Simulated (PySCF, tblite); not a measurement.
**C₆H₁₅BGe: geometry, infrared bands and NMR shifts**

Wanted: the infrared bands and NMR shifts of C₆H₁₅BGe (`C=CCB(C)C[CH2][GeH3]`), by calculation.

Programs: tblite 0.8.0 and PySCF 2.14.0, with density-fitted response routines of our own. Each step states its level of theory. These are calculated values for one molecule in the gas phase, unless marked as measured. Atoms count from 0, in the outputs and in this text.

**1. The molecule as given**

23 atoms, charge 0, multiplicity 1; geometry from: force field or distance geometry start.

Bonds of the start (Å): C0–C1 1.34, C1–C2 1.48, C2–B3 1.60, B3–C4 1.57, B3–C5 1.58, C5–C6 1.50, C6–Ge7 1.92, C0–H8 1.10, C0–H9 1.09, C1–H10 1.08, C2–H11 1.12, C2–H12 1.10, C4–H13 1.11, C4–H14 1.14, C4–H15 1.10, C5–H16 1.10, C5–H17 1.11, C6–H18 1.11, C6–H19 1.10, Ge7–H20 1.54, Ge7–H21 1.56, Ge7–H22 1.54.

**2. Relaxing the molecule with GFN2-xTB**

The job: settings as JSON, then the geometry in Å.

```
{"job": {"kind": "relax", "xc": "GFN2-xTB", "basis": "xTB"}, "charge": 0, "multiplicity": 1}
C      3.769900    -0.581600     0.921100
C      2.780600     0.328100     0.872600
C      1.384200     0.015800     1.263400
B      0.369600     0.274200     0.049800
C      0.959600     0.337000    -1.403200
C     -1.152300    -0.043400     0.332200
C     -1.964400    -0.233700    -0.920100
Ge    -3.771600    -0.597400    -0.370200
H      3.595000    -1.617700     1.239200
H      4.762500    -0.249700     0.626500
H      2.991800     1.337700     0.561900
H      1.048400     0.743500     2.049500
H      1.224000    -0.998200     1.671600
H      2.014200    -0.016000    -1.421400
H      0.922800     1.444300    -1.674600
H      0.299200    -0.210400    -2.097600
H     -1.233000    -0.949600     0.950100
H     -1.602600     0.772400     0.930700
H     -1.537700    -1.012000    -1.582500
H     -1.947400     0.737300    -1.440600
H     -3.728900    -1.463100     0.901000
H     -4.571600     0.692300    -0.016700
H     -4.617300    -1.323600    -1.432700
```

Started as:

```console
> OMP_NUM_THREADS=1 python probes_run.py task.json out
```

The driver reads the jobs from task.json and runs them one after another.

Output:

```text
step      E/eV     max force
  0    -641.35824    2.048
  1    -641.55355    1.463
  2    -641.66695    0.791
  3    -641.71877    0.434
  4    -641.74789    0.288
  5    -641.76213    0.299
  6    -641.78357    0.297
  7    -641.79553    0.299
  8    -641.80722    0.250
  9    -641.81573    0.199
 10    -641.82328    0.168
 11    -641.82946    0.172
 12    -641.83499    0.192
 13    -641.84004    0.149
 14    -641.84470    0.165
 15    -641.84880    0.179
 16    -641.85247    0.153
 17    -641.85552    0.106
 18    -641.85776    0.093
 19    -641.85949    0.083
 20    -641.86100    0.103
 21    -641.86243    0.106
 22    -641.86379    0.077
 23    -641.86503    0.087
 24    -641.86613    0.097
 25    -641.86707    0.068
 26    -641.86781    0.064
 27    -641.86845    0.065
 28    -641.86909    0.071
 29    -641.86976    0.068
 30    -641.87035    0.044
 31    -641.87079    0.044
 32    -641.87110    0.034
 33    -641.87140    0.042
 34    -641.87179    0.043
 35    -641.87226    0.047
 36    -641.87276    0.059
 37    -641.87321    0.049
 38    -641.87363    0.041
 39    -641.87410    0.047
 40    -641.87464    0.055
 41    -641.87521    0.058
 42    -641.87579    0.053
 43    -641.87643    0.063
 44    -641.87724    0.068
 45    -641.87820    0.062
 46    -641.87911    0.062
 47    -641.87986    0.064
 48    -641.88054    0.065
 49    -641.88126    0.063
 50    -641.88198    0.061
 51    -641.88256    0.050
 52    -641.88305    0.052
 53    -641.88356    0.062
 54    -641.88411    0.056
 55    -641.88461    0.049
 56    -641.88501    0.051
 57    -641.88540    0.060
 58    -641.88583    0.055
 59    -641.88625    0.038
 60    -641.88654    0.030
 61    -641.88672    0.031
 62    -641.88691    0.042
 63    -641.88716    0.048
 64    -641.88754    0.039
 65    -641.88791    0.032
 66    -641.88818    0.032
 67    -641.88851    0.042
 68    -641.88882    0.044
 69    -641.88906    0.040
 70    -641.88921    0.029
 71    -641.88933    0.028
 72    -641.88947    0.026
 73    -641.88962    0.036
 74    -641.88974    0.027
 75    -641.88981    0.015
 76    -641.88985    0.012
 77    -641.88989    0.022
 78    -641.88995    0.024
 79    -641.88999    0.016
 80    -641.89002    0.011
 81    -641.89005    0.012
 82    -641.89007    0.016
 83    -641.89010    0.015
 84    -641.89012    0.011
 85    -641.89014    0.010
 86    -641.89016    0.013
 87    -641.89020    0.018
 88    -641.89023    0.016
 89    -641.89027    0.014
 90    -641.89031    0.016
 91    -641.89035    0.017
 92    -641.89041    0.025
 93    -641.89048    0.024
 94    -641.89056    0.021
 95    -641.89061    0.017
 96    -641.89066    0.016
 97    -641.89071    0.021
 98    -641.89077    0.022
 99    -641.89084    0.020
100    -641.89092    0.020
101    -641.89102    0.024
102    -641.89114    0.023
103    -641.89126    0.022
104    -641.89135    0.021
105    -641.89143    0.024
106    -641.89152    0.025
107    -641.89166    0.035
108    -641.89184    0.035
109    -641.89203    0.032
110    -641.89223    0.030
111    -641.89245    0.037
112    -641.89267    0.054
113    -641.89289    0.049
114    -641.89304    0.038
115    -641.89317    0.027
116    -641.89328    0.033
117    -641.89343    0.042
118    -641.89357    0.026
119    -641.89366    0.015
120    -641.89370    0.018
121    -641.89374    0.019
122    -641.89378    0.016
123    -641.89381    0.012
124    -641.89384    0.012
125    -641.89389    0.021
126    -641.89395    0.028
127    -641.89404    0.032
128    -641.89414    0.026
129    -641.89423    0.023
130    -641.89432    0.024
131    -641.89442    0.024
132    -641.89454    0.027
133    -641.89464    0.029
134    -641.89476    0.028
135    -641.89490    0.037
136    -641.89511    0.045
137    -641.89537    0.042
138    -641.89558    0.036
139    -641.89576    0.033
140    -641.89591    0.036
141    -641.89592    0.054
142    -641.89624    0.044
143    -641.89642    0.031
144    -641.89671    0.037
145    -641.89690    0.050
146    -641.89716    0.054
147    -641.89734    0.041
148    -641.89746    0.040
149    -641.89759    0.027
150    -641.89769    0.025
151    -641.89777    0.022
152    -641.89785    0.018
153    -641.89795    0.021
154    -641.89802    0.016
155    -641.89806    0.010
```

Along the way: (not every step is listed)

```
step  energy from step 0 (eV)  largest force (eV/Å)
   0                   0.0000                2.0482
   1                  -0.1953                1.4632
   2                  -0.3087                0.7914
   3                  -0.3605                0.4336
   4                  -0.3896                0.2883
   5                  -0.4039                0.2987
   6                  -0.4253                0.2967
   7                  -0.4373                0.2992
   8                  -0.4490                0.2496
  22                  -0.5055                0.0769
  36                  -0.5145                0.0589
  50                  -0.5237                0.0606
  64                  -0.5293                0.0394
  78                  -0.5317                0.0244
  92                  -0.5322                0.0246
 106                  -0.5333                0.0255
 120                  -0.5355                0.0179
 134                  -0.5365                0.0283
 148                  -0.5392                0.0401
 150                  -0.5394                0.0245
 151                  -0.5395                0.0218
 152                  -0.5396                0.0185
 153                  -0.5397                0.0205
 154                  -0.5398                0.0158
 155                  -0.5398                0.0098
```

Close pairs (by a distance rule), those that changed most:

```
   bond  before (Å)  after (Å)  change (Å)
Ge7–H21       1.558      1.498      -0.061
 C4–H14       1.141      1.091      -0.049
 C6–Ge7       1.924      1.973      +0.049
Ge7–H22       1.540      1.498      -0.042
Ge7–H20       1.539      1.498      -0.041
 C2–H11       1.123      1.094      -0.029
  C5–C6       1.505      1.532      +0.027
 C4–H13       1.112      1.088      -0.024
```

The end geometry stands in the next job.

**3. Infrared spectrum with GFN2-xTB**

The job: settings as JSON, then the geometry in Å.

```
{"job": {"kind": "ir", "xc": "GFN2-xTB", "basis": "xTB"}, "charge": 0, "multiplicity": 1}
C      3.881195    -0.170771     0.923516
C      2.741055     0.475832     1.083894
C      1.404395    -0.170365     1.253428
B      0.436431    -0.068183    -0.004478
C      1.029681     0.072696    -1.454148
C     -1.119752    -0.108360     0.277865
C     -2.056634    -0.315805    -0.915958
Ge    -3.941057    -0.385608    -0.336256
H      3.926137    -1.248242     0.920296
H      4.817825     0.344128     0.791622
H      2.730993     1.558741     1.078811
H      0.927795     0.230993     2.152233
H      1.555891    -1.239989     1.436081
H      2.077891    -0.210954    -1.518622
H      0.972139     1.119338    -1.757683
H      0.476423    -0.488587    -2.204150
H     -1.339087    -0.873013     1.031725
H     -1.385359     0.839491     0.763042
H     -1.807855    -1.248039    -1.426679
H     -1.923653     0.487591    -1.641885
H     -4.154140    -1.498026     0.643543
H     -4.340414     0.873746     0.369368
H     -4.914651    -0.590510    -1.455486
```

Output:

```text
mode    cm-1     km/mol
  1      19.3      0.67
  2      49.5      0.36
  3      58.3      0.86
  4      60.4      0.19
  5      70.6      0.48
  6     102.8      0.35
  7     126.8      0.01
  8     168.3      0.43
  9     199.3      0.61
 10     281.5      0.55
 11     306.3      1.18
 12     406.5      3.38
 13     422.6      0.35
 14     454.3     43.15
 15     485.0     66.25
 16     612.5     12.94
 17     632.6     23.29
 18     659.1     11.86
 19     686.7     16.09
 20     755.4     43.29
 21     776.8    123.82
 22     785.1    505.13
 23     853.9      4.45
 24     863.3     42.33
 25     873.7    118.19
 26     879.3     76.41
 27     889.1     27.06
 28     951.1      3.27
 29    1018.1     18.74
 30    1027.7      8.63
 31    1048.3     56.57
 32    1059.5     49.70
 33    1104.2     68.43
 34    1152.9     98.79
 35    1188.1     12.03
 36    1196.0     77.53
 37    1251.2      0.61
 38    1254.9     78.91
 39    1297.9     22.17
 40    1315.6     25.98
 41    1386.7     34.84
 42    1415.9     12.95
 43    1451.2      6.18
 44    1452.5      8.15
 45    1462.8      1.07
 46    1481.4      2.50
 47    1493.5      0.76
 48    1715.3     33.24
 49    1965.0    187.20
 50    2055.1    500.88
 51    2056.1    511.15
 52    2901.7     28.83
 53    2932.6     24.02
 54    2935.0     28.79
 55    2951.5     55.49
 56    2956.1     45.69
 57    2968.3     29.20
 58    2989.6     20.82
 59    3027.6     33.37
 60    3034.8     22.31
 61    3047.0     47.32
 62    3092.0     31.42
 63    3118.3     68.56
```

Which atoms move in the most intense modes:

```
cm⁻¹  km/mol                                 atoms
 777   123.8  H19 14 %, H18 13 %, C6 12 %, C2 11 %
 785   505.1          H22 32 %, H21 32 %, H20 32 %
 874   118.2          H20 41 %, H21 29 %, H22 12 %
1153    98.8             B3 50 %, C5 11 %, C2 10 %
1255    78.9            H11 45 %, C2 23 %, B3 10 %
1965   187.2          H22 37 %, H21 32 %, H20 31 %
2055   500.9                    H21 66 %, H22 24 %
2056   511.1                    H20 59 %, H22 39 %
```

**4. Shielding tensors: PBE0/pcSseg-1**

Same as in step 3 but for these lines:

```diff
@@ -1,2 +1,2 @@
-{"job": {"kind": "ir", "xc": "GFN2-xTB", "basis": "xTB"}, "charge": 0, "multiplicity": 1}
+{"job": {"kind": "nmr", "xc": "PBE0", "basis": "pcSseg-1"}, "charge": 0, "multiplicity": 1}
 C      3.881195    -0.170771     0.923516
```

With the program's defaults for keys left out, this is: GIAO PBE0/pcSseg-1 NMR shielding, non-relativistic, gas phase.

Output:

```text
coarse grid: 80760 points
cycle   1  E = -2338.5354267512  dE = -1.008e-01  |g| = 9.727e-01  |ddm| = 4.179e+00
cycle   2  E = -2338.5072235266  dE =  2.820e-02  |g| = 9.882e-01  |ddm| = 1.186e+00
cycle   3  E = -2338.6437360471  dE = -1.365e-01  |g| = 9.383e-02  |ddm| = 7.322e-01
cycle   4  E = -2338.6451907311  dE = -1.455e-03  |g| = 4.059e-02  |ddm| = 1.164e-01
cycle   5  E = -2338.6456186116  dE = -4.279e-04  |g| = 6.346e-03  |ddm| = 3.887e-02
cycle   6  E = -2338.6456264531  dE = -7.842e-06  |g| = 3.130e-03  |ddm| = 7.943e-03
final grid: 172080 points
cycle   7  E = -2338.6456088213  dE =  4.416e-06  |g| = 5.231e-03  |ddm| = 7.091e-03
cycle   8  E = -2338.6455949166  dE =  1.390e-05  |g| = 9.020e-03  |ddm| = 1.101e-02
cycle   9  E = -2338.6456158285  dE = -2.091e-05  |g| = 3.505e-04  |ddm| = 6.948e-03
cycle  10  E = -2338.6456158580  dE = -2.952e-08  |g| = 2.871e-05  |ddm| = 3.031e-04
cycle  11  E = -2338.6456158582  dE = -1.196e-10  |g| = 5.475e-06  |ddm| = 2.506e-05
converged SCF energy = -2338.6456158582

GIAO shielding tensors (ppm)
atom      isotropic    diamagn.    paramagn.     s11        s22        s33       span
  0 C       66.119     252.591    -186.472    -45.742     88.874    155.224    200.966
  1 C       40.434     256.467    -216.033    -84.510     41.719    164.093    248.603
  2 C      143.767     253.552    -109.785    124.848    140.893    165.560     40.712
  3 B        9.909     188.837    -178.928    -52.496    -32.190    114.412    166.908
  4 C      176.666     255.664     -78.998    154.683    178.134    197.182     42.499
  5 C      155.653     255.797    -100.144    130.936    156.649    179.374     48.439
  6 C      178.213     248.184     -69.971    170.366    176.608    187.665     17.299
  7 Ge    1557.363    2753.480   -1196.117   1483.000   1487.090   1701.998    218.998
  8 H       26.434      31.433      -5.000     22.695     25.970     30.636      7.941
  9 H       26.340      27.513      -1.173     23.110     25.658     30.251      7.141
 10 H       25.677      31.453      -5.776     23.185     25.441     28.406      5.221
 11 H       29.166      33.500      -4.334     24.937     29.957     32.606      7.669
 12 H       29.948      33.868      -3.920     25.939     30.940     32.965      7.027
 13 H       30.225      33.113      -2.888     25.319     29.760     35.594     10.275
 14 H       31.501      32.350      -0.850     26.665     30.323     37.514     10.849
 15 H       30.555      33.385      -2.830     25.379     31.138     35.149      9.770
 16 H       30.078      35.448      -5.371     24.176     30.694     35.364     11.188
 17 H       30.481      34.909      -4.428     25.154     30.950     35.338     10.184
 18 H       30.688      31.804      -1.116     24.894     30.369     36.800     11.906
 19 H       30.502      31.910      -1.408     24.416     30.367     36.723     12.306
 20 H       28.359      28.588      -0.229     21.866     23.595     39.616     17.749
 21 H       28.335      28.511      -0.176     21.935     23.512     39.558     17.623
 22 H       28.056      27.665       0.391     21.157     22.526     40.486     19.329
```

It took 74 s on 1 thread of Arm Neoverse V1, shared host; peak memory 1 GiB.

The references, computed at this level on geometries of the same kind, shield at (ppm): ¹H TMS 31.72, ¹³C TMS 186.9, ¹¹B BF3·OEt2 100.1, ⁷³Ge GeMe4 1331. Their shielding less the atom's gives the shift. The references are single molecules in the gas phase. Atoms listed in one row are averaged.

```
        atoms                                 environment  σ (ppm)  δ (ppm)
           C1                                   alkene CH     40.4    146.5
           C0                        terminal =CH2 carbon     66.1    120.8
           C2                 allylic sp3 CH2 bonded to B    143.8     43.2
           C5                         sp3 CH2 bonded to B    155.7     31.3
           C4                   methyl carbon bonded to B    176.7     10.3
           C6                        sp3 CH2 bonded to Ge    178.2      8.7
          H10                    hydrogen on an alkene CH    25.68     6.04
           H9          hydrogen on a terminal =CH2 carbon    26.34     5.38
           H8          hydrogen on a terminal =CH2 carbon    26.43     5.28
H20, H21, H22         hydrogen on a germanium bonded to C    28.25     3.47
     H11, H12  hydrogen on an allylic sp3 CH2 bonded to B    29.56     2.16
     H16, H17          hydrogen on an sp3 CH2 bonded to B    30.28     1.44
     H18, H19         hydrogen on an sp3 CH2 bonded to Ge    30.59     1.12
H13, H14, H15     hydrogen on a methyl carbon bonded to B    30.76     0.96
           B3                         boron bonded to 3 C      9.9     90.2
          Ge7                  germanium bonded to C, 3 H     1557     -226
```

Charges from the same density, by scheme (e):

```
atoms  Mulliken    IAO  Hirshfeld  ESP fit
   C0     -0.16  -0.34      -0.11    -0.59
   C1     -0.25  -0.11      -0.03     0.07
   C2     -0.39  -0.41      -0.14    -0.42
   B3      0.53   0.35       0.22     0.56
   C4     -0.51  -0.58      -0.20    -0.60
   C5     -0.48  -0.40      -0.14    -0.12
   C6     -0.49  -0.48      -0.14    -0.15
  Ge7      0.25   0.47       0.29     0.22
```

Mayer bond orders: C0–C1 1.99, C1–C2 1.04, C2–B3 0.96, B3–C4 1.08, B3–C5 0.97, C5–C6 1.02, C6–Ge7 0.95.

The fields below are evaluated on a grid from the run's orbitals.

Frontier orbitals at PBE0/pcSseg-1, with the share of their density that lies nearest to each atom:

```
orbital  energy (eV)                                lies on
   HOMO        -7.11               C0 34 %; C1 24 %; B3 8 %
   LUMO        -0.61  B3 53 %; H12, H14, H17 about 7 % each
```

ELF in a plane through or near 10 of the atoms.

Ten even steps from ' ' (0.00) to '@' (1.00):
```
                                                        
                                                        
                                                        
                                                        
                    ::%%##                              
            --::    ==@@@@..  ::--    ..::::..          
          --****--..++%%%%  ..##%%::  ::====::          
        ..==##%%**++==--++  ::%%%%::  ::------          
      ::####++**######..@@==##::==--::..**++..::..      
      **@@@@::::%%****%%##::@@..++####::**++::##++..    
      %%@@@@##**%%++..--::==##**%%::****::..%%@@@@++    
      ==@@@@****##..  --@@%%--..++==--**--**@@@@@@++    
        ..::::--....%%%%::**--  ==##++::..==@@@@@@::    
                  ++@@@@==++##  ::**==    ..%%@@++      
                  ##@@%%++@@@@::  ....                  
                  --##==--##%%::                        
                          ::::                          
                                                        
                                                        
                                                        
```
The map spans 15.4 Å across and 9.6 Å up, centred on the molecule. Atoms in the plane (x, y in Å): C0 (-4.0, 0.3), C2 (-1.6, 1.0), B3 (-0.4, -0.1), C4 (-0.8, -1.6), C5 (1.1, 0.5), C6 (2.2, -0.5), Ge7 (3.9, 0.3), H9 (-4.9, -0.1), H13 (-1.8, -1.8), H22 (5.1, -0.6).

On the surface of density 0.002 e/bohr³ the electrostatic potential runs from -0.71 V near C0 to 1.03 V near B3.

**5. Outcome**

```
                                                              quantity                                               value
                             strongest single infrared mode (GFN2-xTB)                               2056 cm⁻¹, 511 km/mol
                                          zero-point energy (GFN2-xTB)                                      116.1 kcal/mol
                                ¹³C shifts against TMS (PBE0/pcSseg-1)             146.5, 120.8, 43.2, 31.3, 10.3, 8.7 ppm
¹H shifts against TMS (PBE0/pcSseg-1, means over atoms taken as alike)  6.04, 5.38, 5.28, 3.47, 2.16, 1.44, 1.12, 0.96 ppm
                           ¹¹B shifts against BF3·OEt2 (PBE0/pcSseg-1)                                            90.2 ppm
                             ⁷³Ge shifts against GeMe4 (PBE0/pcSseg-1)                                            -226 ppm
                                 surface potential, least and greatest                                  -0.71 V and 1.03 V
```

**Reading.** Relaxing lowered the energy by 0.540 eV in 155 steps; the close pair that moved most is Ge7–H21, from 1.558 to 1.498 Å. All 63 modes are real, so the xTB geometry is a minimum. GFN2-xTB is a fitted tight-binding method: band positions and strengths are rough. Its intensities can rank the bands wrongly. The most deshielded carbon is C1 (alkene CH), at 146.5 ppm: the olefinic region. H10 (hydrogen on an alkene CH) lies farthest downfield among hydrogen, at 6.04 ppm; olefinic region. At PBE0/pcSseg-1: Shielding is most anisotropic at C1 (span 249 ppm, paramagnetic term -216 ppm). At PBE0/pcSseg-1, counted by nearest atom on the grid, the HOMO lies on C0 34 %; C1 24 %, the LUMO on B3 53 %; H12, H14, H17 about 7 % each. Spin-orbit coupling is left out, which matters for shieldings and couplings at and beside the heavy atoms.
